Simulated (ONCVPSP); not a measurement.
# Pseudopotential generation for selenium: ONCV, PBEsol

Task: generate the file, and judge it by its errors in other configurations, its logarithmic derivatives, its ghosts and its cutoff.

The numbers are computed with ONCVPSP 4.0.1.1 (patched build) (PBEsol, scalar-relativistic, spin-unpolarised reference atom).

15 further runs of the same task are left out: 8 that didn't finish, 7 set aside as unsound or not needed.

## (1) The atom and the settings

The settings as typed:

| Item | Value |
| --- | --- |
| element | selenium (Se, Z = 34) |
| type | optimised norm-conserving Vanderbilt (ONCV) |
| frozen core | [Ar] 3d10 |
| valence charge | 6 |
| reference configuration | 4s2 4p3 (charge +1) |
| partial waves | 4s: rc 1.20 bohr, ncon 3, nbas 7, qcut 4.7 1/bohr, 2 projectors, debl 3.1 Ha; 4p: rc 1.50 bohr, ncon 5, nbas 9, qcut 4.6 1/bohr, 3 projectors, debl 3.8 Ha |
| local potential | polynomial inside 1.05 bohr (lpopt 2, dvloc0 2 Ha) |
| core correction | Teter function fitted to the true core (icmod 2), fcfact 0.2 |

The outer shells as boxes (Hund's rule for the drawing; the calculation is spin-unpolarised):

```
[Ar] core
3d [↑↓][↑↓][↑↓][↑↓][↑↓]
4s [↑↓]
4p [↑ ][↑ ][↑ ]
```

The nodes and maxima of the atom's own shells, from an earlier all-electron run, set the scale for the radii.

All-electron outer shells of the reference configuration (PBEsol, scalar-relativistic, ld1.x):

| shell | level (eV) | outermost node (bohr) | outermost maximum (bohr) |
| --- | --- | --- | --- |
| 3p | -163.26 | 0.21 | 0.50 |
| 3d | -63.61 | – | 0.45 |
| 4s | -26.88 | 0.70 | 1.49 |
| 4p | -15.42 | 0.74 | 1.75 |

## (2) Generation

Contents of Se.dat:

```
# ATOM AND REFERENCE CONFIGURATION
# atsym  z   nc   nv     iexc    psfile
  Se 34.00    6    2  -116133      upf
#
#   n    l    f
    1    0    2.00
    2    0    2.00
    2    1    6.00
    3    0    2.00
    3    1    6.00
    3    2   10.00
    4    0    2.00
    4    1    3.00
#
# PSEUDOPOTENTIAL AND OPTIMIZATION
# lmax
    1
#
#   l,   rc,      ep,       ncon, nbas, qcut
    0    1.20    0.00    3    7    4.70
    1    1.50    0.00    5    9    4.60
#
# LOCAL POTENTIAL
# lloc, lpopt,  rc(5),   dvloc0
    4    2    1.05    2.00
#
# VANDERBILT-KLEINMAN-BYLANDER PROJECTORs
# l, nproj, debl
    0    2    3.10
    1    3    3.80
#
# MODEL CORE CHARGE
# icmod, fcfact, rcfact
    2    0.20    0.65
#
# LOG DERIVATIVE ANALYSIS
# epsh1, epsh2, depsh
   -2.00    5.00    0.02
#
# OUTPUT GRID
# rlmax, drl
    6.00    0.01
#
# TEST CONFIGURATIONS
# ncnf
    4
# nvcnf
#   n    l    f
    2
    4    0    2.00
    4    1    4.00
#
    2
    4    0    2.00
    4    1    2.00
#
    2
    4    0    2.00
    4    1    1.00
#
    2
    4    0    1.00
    4    1    4.00
#
```

Launch:

```bash
$ oncvpsp.x < Se.dat > Se.out
```

The output, Se.out (without the consistency checks and plot data):

```text
ONCVPSP  (Optimized Norm-Conservinng Vanderbilt PSeudopotential)
scalar-relativistic version 4.0.1.1, modified

#   n    l    f        energy (Ha)
    1    0    2.00    -4.5958639E+02
    2    0    2.00    -5.9405868E+01
    2    1    6.00    -5.2312716E+01
    3    0    2.00    -8.2171844E+00
    3    1    6.00    -5.9998370E+00
    3    2   10.00    -2.3376189E+00
    4    0    2.00    -9.8769296E-01
    4    1    3.00    -5.6660317E-01

Reference configufation results
  iterations    26
  all-electron total energy (Ha)   -2.42790346D+03

Begin loop to  construct optimized pseudo wave functions
and semi-local pseudopoentials for all angular momenta

   Wellstate for l =  0  n =  6
     eigenvalue =   2.1123
     asymptotic potential =   2.6123
     half-point radius =  3.1422

Calculating optimized projector #   1

 for l=   0

    Fraction of norm inside rc  0.174860
    Optimizing pswf for qcut=   4.70 a_B^-1,  ecut=  11.05 Ha
    Residual kinetic energy error=  1.95D-03 Ha

    Energy error per electron        Cutoff
         Ha          eV             Ha
         0.01000     0.27211        7.90
         0.00100     0.02721       30.65
         0.00010     0.00272      101.78
         0.00001     0.00027      191.87

Calculating optimized projector #   2

 for l=   0

    Fraction of norm inside rc  0.057031
    Optimizing pswf for qcut=   4.70 a_B^-1,  ecut=  11.05 Ha
    Residual kinetic energy error=  1.64D-02 Ha

    Energy error per electron        Cutoff
         Ha          eV             Ha
         0.01000     0.27211       12.13
         0.00100     0.02721       18.53
         0.00010     0.00272      134.28
         0.00001     0.00027      169.08

   Wellstate for l =  1  n =  6
     eigenvalue =   3.2334
     asymptotic potential =   3.7334
     half-point radius =  2.8971

   Wellstate for l =  1  n =  7
     eigenvalue =   7.0334
     asymptotic potential =   7.5334
     half-point radius =  2.7370

Calculating optimized projector #   1

 for l=   1

    Fraction of norm inside rc  0.222973
    Optimizing pswf for qcut=   4.60 a_B^-1,  ecut=  10.60 Ha
    Residual kinetic energy error=  1.11D-03 Ha

    Energy error per electron        Cutoff
         Ha          eV             Ha
         0.01000     0.27211        3.29
         0.00100     0.02721       11.16
         0.00010     0.00272       93.61
         0.00001     0.00027      116.57

Calculating optimized projector #   2

 for l=   1

    Fraction of norm inside rc  0.087026
    Optimizing pswf for qcut=   4.60 a_B^-1,  ecut=  10.60 Ha
    Residual kinetic energy error=  3.35D-02 Ha

    Energy error per electron        Cutoff
         Ha          eV             Ha
         0.01000     0.27211       46.85
         0.00100     0.02721      136.92
         0.00010     0.00272      154.81
         0.00001     0.00027      169.04

Calculating optimized projector #   3

 for l=   1

    Fraction of norm inside rc  0.060603
    Optimizing pswf for qcut=   4.60 a_B^-1,  ecut=  10.60 Ha
    Residual kinetic energy error=  8.11D-02 Ha

    Energy error per electron        Cutoff
         Ha          eV             Ha
         0.01000     0.27211       60.85
         0.00100     0.02721      177.29
         0.00010     0.00272      196.27
         0.00001     0.00027      224.54

Construct Vanderbilt / Kleinmman-Bylander projectors

B matrix Hermiticity error, ll=   0
   1   2   -2.0195E-04

  Orthonormal projector coefficients -1.3575E+01  3.8420E+00

B matrix Hermiticity error, ll=   1
   1   2   -2.4244E-04
   1   3    3.9505E-04
   2   3    2.1082E-04

  Orthonormal projector coefficients -6.6961E+01  1.0231E+01  1.9792E+00

Model core correction analysis
  based on d2Exc/dn_idn_j

d2excae - all-electron derivatives

   -3.349459D-02   -2.854385D-02
   -2.854372D-02   -2.899752D-02

d2excps - pseudofunction derivatives with no core correction

   -4.195695D-02   -3.315821D-02
   -3.316045D-02   -3.132975D-02

rms 2nd derivative error    5.469401E-03

amplitude prefactor, scale prefactor
    6.4152    1.2442

d2excps - pseudofunction derivatives with core correction

   -3.365880D-02   -2.860890D-02
   -2.860891D-02   -2.901023D-02

rms 2nd derivative error    9.435311E-05

Pseudoatom total energy   -9.009594

Diagnostic tests using Vanderbilt-Kleinman-Bylander pseudopotentials
  1 or more projectors used as specified by nproj input data

   l    rcore       rmatch      e in        delta e   norm test  slope test

   0   1.2030194   1.2395457  -0.9876930  -0.0000986   0.9999770   1.0003292
run_diag: lschvkbbe ERROR   2   1   0  60  2.11230705E+00  1.85107634E+00
   0   1.2030194   1.2395457   2.1123070  -0.2612307   0.1812202   0.2166413

   1   1.5010595   1.5466349  -0.5666032   0.0000032   1.0000485   1.0000320
   1   1.5010595   1.5466349   3.2333968   0.0000028   1.0003521   1.0003521
   1   1.5010595   1.5466349   7.0333968   0.0002465   1.0003685   1.0003685

 Testing for bound ghosts
   n   l    E NL Schr. Eq   E Basis Diag.   E Cutoff

       0                      -10.019343    179.16  WARNING - GHOST(-)
   1   0       -0.987792       -0.958629    179.16

       1                       -4.127280    220.87  WARNING - GHOST(-)
   2   1       -0.566600       -0.548361    220.87

 Testing for highly-localized positive-energy ghosts
       l    <radius>/rc     E Basis Diag.   E Cutoff

       1        0.313315      104.792124    220.87  WARNING - GHOST(+)

Test configuration 0

   n   l     f        eae           eps        diff
   1   0  2.0000 -459.58638649
   2   0  2.0000  -59.40586824
   2   1  6.0000  -52.31271640
   3   0  2.0000   -8.21718438
   3   1  6.0000   -5.99983704
   3   2 10.0000   -2.33761893
   4   0  2.0000   -0.98769296   -0.98779156   -9.86D-05
   4   1  3.0000   -0.56660317   -0.56660001    3.17D-06

    Total energies and differences
      AE_ref= -2.42790346D+03  AE_tst= -2.42790346D+03  dif=  0.00D+00
      PS_ref= -9.00959359D+00  PS_tst= -9.00959359D+00  dif= -3.55D-15
      PSP excitation error=  3.55D-15

Test configuration 1

   n   l     f        eae           eps        diff
   1   0  2.0000 -459.19527451
   2   0  2.0000  -59.01789627
   2   1  6.0000  -51.92432822
   3   0  2.0000   -7.83092369
   3   1  6.0000   -5.61365113
   3   2 10.0000   -1.95211331
   4   0  2.0000   -0.63547018   -0.63529939    1.71D-04
   4   1  4.0000   -0.23925070   -0.23919097    5.97D-05

    Total energies and differences
      AE_ref= -2.42790346D+03  AE_tst= -2.42830219D+03  dif= -3.99D-01
      PS_ref= -9.00959359D+00  PS_tst= -9.40832854D+00  dif= -3.99D-01
      PSP excitation error=  1.09D-05

Test configuration 2

   n   l     f        eae           eps        diff
   1   0  2.0000 -460.04667676
   2   0  2.0000  -59.85982785
   2   1  6.0000  -52.76748483
   3   0  2.0000   -8.66754969
   3   1  6.0000   -6.45001095
   3   2 10.0000   -2.78640926
   4   0  2.0000   -1.38431836   -1.38532609   -1.01D-03
   4   1  2.0000   -0.93678169   -0.93724425   -4.63D-04

    Total energies and differences
      AE_ref= -2.42790346D+03  AE_tst= -2.42715497D+03  dif=  7.48D-01
      PS_ref= -9.00959359D+00  PS_tst= -8.26080180D+00  dif=  7.49D-01
      PSP excitation error= -2.99D-04

Test configuration 3

   n   l     f        eae           eps        diff
   1   0  2.0000 -460.56606640
   2   0  2.0000  -60.36920882
   2   1  6.0000  -53.27812439
   3   0  2.0000   -9.17108021
   3   1  6.0000   -6.95320328
   3   2 10.0000   -3.28741798
   4   0  2.0000   -1.81430489   -1.81727156   -2.97D-03
   4   1  1.0000   -1.33956753   -1.34128133   -1.71D-03

    Total energies and differences
      AE_ref= -2.42790346D+03  AE_tst= -2.42601934D+03  dif=  1.88D+00
      PS_ref= -9.00959359D+00  PS_tst= -7.12399402D+00  dif=  1.89D+00
      PSP excitation error= -1.48D-03

Test configuration 4

   n   l     f        eae           eps        diff
   1   0  2.0000 -459.64754762
   2   0  2.0000  -59.46548056
   2   1  6.0000  -52.37207996
   3   0  2.0000   -8.27778478
   3   1  6.0000   -6.06010694
   3   2 10.0000   -2.39652515
   4   0  1.0000   -1.01902401   -1.01985942   -8.35D-04
   4   1  4.0000   -0.59172591   -0.59204142   -3.16D-04

    Total energies and differences
      AE_ref= -2.42790346D+03  AE_tst= -2.42747926D+03  dif=  4.24D-01
      PS_ref= -9.00959359D+00  PS_tst= -8.58505714D+00  dif=  4.25D-01
      PSP excitation error= -3.38D-04
```

Wall time 5.8 s (1 thread of Neoverse-N1, shared host).

Partial waves on a coarse radial grid (AE all-electron, PS pseudo):

```tsv
r (bohr)	4p AE	4p PS	4s AE	4s PS
0.075	0.1873	0.0024	0.1058	0.0098
0.150	0.1487	0.0100	0.2450	0.0227
0.225	-0.0464	0.0236	0.0259	0.0407
0.300	-0.2241	0.0435	-0.2336	0.0648
0.375	-0.3209	0.0688	-0.3860	0.0956
0.450	-0.3356	0.0983	-0.4123	0.1341
0.525	-0.2883	0.1320	-0.3418	0.1814
0.600	-0.2021	0.1706	-0.2127	0.2377
0.675	-0.0950	0.2147	-0.0555	0.3010
0.750	0.0198	0.2635	0.1077	0.3683
0.825	0.1337	0.3146	0.2631	0.4364
0.900	0.2413	0.3659	0.4030	0.5041
0.975	0.3393	0.4167	0.5233	0.5716
1.050	0.4263	0.4679	0.6229	0.6390
1.125	0.5018	0.5201	0.7022	0.7046
1.200	0.5659	0.5720	0.7626	0.7627
1.275	0.6191	0.6204	0.8060	0.8061
1.350	0.6621	0.6622	0.8344	0.8344
1.425	0.6956	0.6956	0.8496	0.8496
1.500	0.7206	0.7206	0.8538	0.8538
1.575	0.7379	0.7379	0.8486	0.8485
1.650	0.7484	0.7483	0.8356	0.8356
1.725	0.7528	0.7528	0.8164	0.8164
1.800	0.7520	0.7520	0.7924	0.7923
1.875	0.7467	0.7467	0.7645	0.7645
1.950	0.7376	0.7375	0.7339	0.7339
```

Densities times 4π (e/bohr³); a dash where the program caps the true core:

```tsv
r (bohr)	pseudo valence	true core	model core
0.075	0.03711	–	9.806
0.225	0.09848	–	9.242
0.375	0.2307	–	8.205
0.525	0.4284	–	6.851
0.675	0.7013	–	5.368
0.825	0.9959	–	3.935
0.975	1.235	7.967	2.686
1.125	1.426	3.183	1.697
1.275	1.51	1.308	0.9841
1.425	1.426	0.5546	0.5171
1.575	1.239	0.2416	0.2415
1.725	1.019	0.108	0.09748
1.875	0.8083	0.04922	0.0322
```

## (3) The configuration tests of the same run

Energies count from the reference configuration 4s2 4p3; the error is all-electron less pseudo.

| valence configuration | charge | ΔE all-electron (eV) | error AE − PS (meV) |
| --- | --- | --- | --- |
| 4s2 4p4 | 0 | -10.850 | +0.3 |
| 4s2 4p2 | +2 | 20.368 | -8.1 |
| 4s2 4p1 | +3 | 51.270 | -40 |
| 4s1 4p4 | +1 | 11.543 | -9.2 |

## (4) Scattering by logarithmic derivatives

Taken from the files of the generation run. The phase is arctan(r·R′/R) of the radial function R, unwrapped, with energies in Ha. A pole is an energy at which the radial function vanishes at the test radius. The pseudo phase is shifted by a multiple of π to meet the all-electron one at the reference energy. Levels narrower than the energy grid can be missing from the poles. The last column is the largest difference on the grid between −0.5 and +0.5 Ha.

| channel | radius (bohr) | reference (Ha) | poles AE | poles PS | window around the reference with phases within 0.05 rad (Ha) | largest difference near zero (rad) |
| --- | --- | --- | --- | --- | --- | --- |
| s | 1.22 | -0.99 | none | none | the whole range | 0.000 |
| p | 1.52 | -0.57 | 3.50 | 3.50 | the whole range | 0.000 |

Phases (rad) along the scan:

```tsv
E (Ha)	s AE	s PS	p AE	p PS
-1.98	0.606	0.605	0.826	0.829
-1.62	0.423	0.423	0.638	0.639
-1.26	0.196	0.196	0.352	0.353
-0.90	-0.066	-0.067	-0.044	-0.044
-0.54	-0.333	-0.334	-0.467	-0.467
-0.18	-0.571	-0.572	-0.797	-0.797
0.18	-0.765	-0.765	-1.019	-1.019
0.54	-0.915	-0.915	-1.166	-1.166
0.90	-1.030	-1.031	-1.268	-1.268
1.26	-1.120	-1.120	-1.342	-1.342
1.62	-1.191	-1.191	-1.398	-1.398
1.98	-1.248	-1.248	-1.443	-1.443
2.34	-1.295	-1.295	-1.480	-1.480
2.70	-1.334	-1.334	-1.512	-1.512
3.06	-1.368	-1.368	-1.540	-1.540
3.42	-1.396	-1.396	-1.565	-1.565
3.78	-1.421	-1.422	-1.589	-1.589
4.14	-1.444	-1.444	-1.612	-1.612
4.50	-1.464	-1.464	-1.636	-1.636
4.86	-1.482	-1.482	-1.660	-1.660
```

## (5) Convergence and ghost test

Read off the output, the cutoffs (Ha) at which the residual kinetic energy of the hardest occupied pseudo-wave falls to 1 and 0.1 mHa per electron: 31 Ha and 102 Ha.

The program's own ghost test: GHOST(-) flagged for s at -272.6 eV, p at -112.3 eV; GHOST(+) flagged for p at 2851.5 eV.

Cutoff (Ha) at which the first wave of each channel reaches a given error (Ha per electron):

```tsv
error	s	p
1.0e-02	7.9	3.3
3.2e-03	9.8	8.0
1.0e-03	30.6	11.2
3.2e-04	69.1	35.9
1.0e-04	101.8	93.6
3.2e-05	134.3	108.3
1.0e-05	191.9	116.6
```

## (6) Results

```
                                                quantity                             value
  cutoffs for 1 and 0.1 mHa per electron, occupied waves                  31 Ha and 102 Ha
                                            bound ghosts  s at -272.64 eV, p at -112.31 eV
                                          GHOST(+) flags                      p at 2852 eV
                            largest test error (AE − PS)              -40 meV, for 4s2 4p1
largest phase difference near zero energy, channels read                         0.000 rad
 rms error of d²Exc/dn², without and with the model core                 5.47 and 0.09 mHa
```

A bound ghost (s, p) makes it unfit for use: electrons can fall into a state that the atom doesn't have. The worst unpolarised test, 4s2 4p1, is off by 40 meV on 51.3 eV; by total energies transferability rates as fair. That test lies far up in energy; among those under 40 eV, nearer to bonding, the largest error is 9.2 meV. The potential is of middling hardness: the looser tolerance needs 31 Ha. The tighter tolerance needs 102 Ha, and converged work needs a cutoff nearer that. At the looser tolerance the 4s wave is the slowest; 4p needs 11 Ha. Near zero energy the phases of the channels with partial waves agree within 0.001 rad. The program also flags highly localised states, GHOST(+) (p). These are tests on the free atom; a crystal test is still owed.
